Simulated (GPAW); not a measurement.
Runs of GPAW 26.7.0 on NbSi. The structure is cubic, space group Fm-3m (No. 225). Conventional cell: a = 5.148 Å, b = 5.148 Å, c = 5.148 Å, α = 90.00°, β = 90.00°, γ = 90.00°. Around Nb (site symmetry m-3m) lie 6 Si at 2.57 Å. Si (site symmetry m-3m) is surrounded by 6 Nb at 2.57 Å. The cell was built by a generator and needn't be a form met in nature.

| level | potentials or basis | eigensolver | gap on the mesh (eV) | pressure (GPa) | relaxed volume (Å³/atom) |
| --- | --- | --- | --- | --- | --- |
| SCAN | GPAW PAW data sets (gpaw-data 1.2.1), pw | - | none | 0.0 | 16.77 |
| RPBE | the program's PAW data sets (release 1.2.1) made for this functional, pw | - | none | 0.0 | (b) |
| BLYP | PAW data sets generated in the run's folder for this functional, pw | davidson | none | 0.2 | (a) |
| AM05 | PAW data sets generated in the run's folder for this functional, pw | - | none | 0.1 | 16.45 |
| LDA | the program's PAW data sets (release 1.2.1) made for this functional, pw | - | none | 0.0 | 16.24 |
| PW91 | PAW data sets generated in the run's folder for this functional, pw | - | none | 0.1 | - |
| revPBE | the program's PAW data sets (release 1.2.1) made for this functional, pw | - | none | 0.0 | 17.25 |

Alike in all rows: task relaxation of cell and atoms; no spin polarisation; cell relaxed; k mesh 8 × 8 × 8; cutoff (eV) 600; smearing fermi-dirac 0.05 eV.

Problem. Estimate the missing entries.

Solution. (a) 17.79; (b) 17.33.

Caveats: the real-space grid changes only in steps as the cell moves; the PAW data sets were made with another functional, which shifts forces and pressure a little (some runs); the relaxation stopped at its first step, so nothing moved (some runs).

A k mesh can miss the band edges, and the runs leave out spin-orbit coupling on Nb.

A gap of «none» marks a metal or a gap under the smearing width.

Runs at the PBE level aren't shown here.

Wall times with 2 atoms in the input: PW91 cell relaxation, 21 s; revPBE cell relaxation, 41 s; RPBE cell relaxation, 41 s; BLYP cell relaxation, 42 s; AM05 cell relaxation, 46 s; LDA cell relaxation, 52 s; SCAN cell relaxation, 3.3 min. They ran on one thread of Arm Neoverse V1. This isn't a like-for-like benchmark. The hosts were shared, so the times are rough.
